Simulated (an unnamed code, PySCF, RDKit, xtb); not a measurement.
**Which structure has the formula GeNH2SF?**

Given the formula GeNH2SF and nothing else, which arrangement of the atoms is the most stable in the gas at 298.15 K, and what are its properties?

Plan: many cheap relaxations first (GFN2-xTB), then density-functional screening, relaxation at B3LYP/6-31G*, vibrations and a final energy. The numbers are computed, not measured.

7 further runs of the same task are left out: 7 set aside as unsound or not needed.

## (1) Candidates

A program enumerates the bonding patterns with one Lewis structure each (two rings at most, one unusual centre or charged pair), with their diastereomers. O–O, O–halogen and N–halogen bonds and N–N–N chains are not drawn. That gives 36 candidates.

c011 [NH]=[Ge]=[SH]F; c013 [NH]=[GeH][S]F; c017 [F][GeH2][N]=S; c075 F[S@@]1=[N][GeH2]1; c096 N[S@](F)=[Ge]; c102 N=[S]=[GeH][F]; c120 [F]/[GeH]=[N]/S; c127 [NH]=[Ge]([F])[SH]; c145 F[S@@H]1[N]=[GeH]1; c180 [F]/[GeH]=[NH+]/[S-]; c187 N#[SH]=[GeH][F]; c194 N#[S](F)=[GeH2]; c219 F[SH]=[N+]=[GeH-]; c242 FS[NH+]=[GeH-]; c269 [NH2][Ge]#[S]F; c274 N=[SH]#[Ge][F]; c299 [F]/[Ge-]=[NH+]\S; c394 [F][Ge-]1[NH2+][S]1; c455 [NH2][Ge]([F])=[S]; c456 N=[S](F)#[GeH]; c516 [N]#[GeH-][SH+]F; c538 F[S@@]1=[Ge-][NH2+]1; c544 N[S@](F)=[Ge] (triplet); c545 [F][Ge@@H]1[N]=[SH]1; c547 [F]/[Ge-]=[NH+]/S; c574 N#[S][GeH2][F]; c598 [F][Ge]1=[SH][NH]1; c614 FS[N]=[GeH2]; c720 [F]/[GeH]=[N]\S; c743 [F]/[GeH]=[NH+]\[S-]; c772 N[S]#[Ge][F]; c814 [F][Ge@@H]1[NH][S]1; c850 F[S@@]1=[GeH][NH]1; c888 [F][Ge][NH2+][S-] (triplet); c916 [F][Ge][NH2+][S-].

Candidates are built by distance geometry, with a force field where one applies, in up to four conformers (letters a to d). 3 starts with atoms placed at random are added, to find patterns that the rules miss.

Q: Predict the outcome of this search (final energies at CCSD(T)/def2-TZVP).

| quantity | value |
| --- | --- |
| lowest structure found | [NH2][Ge]([F])=[S], singlet, C1 |
| next finalist | [F][Ge]1[NH2][S]1 ‡, singlet, 17.5 kcal/mol higher in G |
| share at equilibrium, among the finalists | 100.0 % |
| harmonic wavenumbers, lowest and highest (B3LYP/6-31G*) | 168 and 3681 cm⁻¹ |
| rotational constants, same geometry | 0.2467, 0.09623, 0.0693 cm⁻¹ |
| dipole moment (PBE0/def2-TZVPD) | 3.86 D |
| HOMO energy (PBE0/def2-TZVPD) | -7.42 eV |
| LUMO energy (PBE0/def2-TZVPD) | -1.80 eV |
| HOMO–LUMO gap (PBE0/def2-TZVPD) | 5.63 eV |
| lowest excitation (TD-CAM-B3LYP/def2-SVPD) | 4.24 eV (f = 0.013) |
| strongest of the states computed, same level | 5.25 eV (f = 0.068) |
| lowest triplet excitation, same level, Tamm-Dancoff | 3.76 eV |
| vertical ionisation energy | 9.56 eV |
| vertical electron affinity | 0.19 eV |
| vertical triplet less singlet | +3.75 eV |

`[NH2][Ge]([F])=[S]` comes out lowest. The margin of 17.5 kcal/mol over the next finalist is beyond the usual error of the last level; it says nothing of structures that weren't ranked. HF/STO-3G, r2SCAN-D4/def2-SVP, B3LYP/6-31G*, HF/def2-TZVP and MP2/def2-TZVP already put its bonding pattern lowest among the structures in one piece; GFN2-xTB favours the singlet [F][Ge]1[NH2][S]1 ‡. The search is not exhaustive (a finite list of starts, one conformer a finalist), so a lower isomer can't be ruled out. Patterns outside the rules of the enumeration were met only by chance. The lowest isomer need not be the one that is made and kept in a bottle, which depends on barriers.

‡ marks the bonded skeleton alone, with all bonds drawn single: no Lewis structure was assigned that passes a check against the bond lengths.

Hardware: 87 of the runs behind this (inputs of 6 atoms), on 2 threads of Arm Neoverse V1. One program was a development build of the unnamed code.
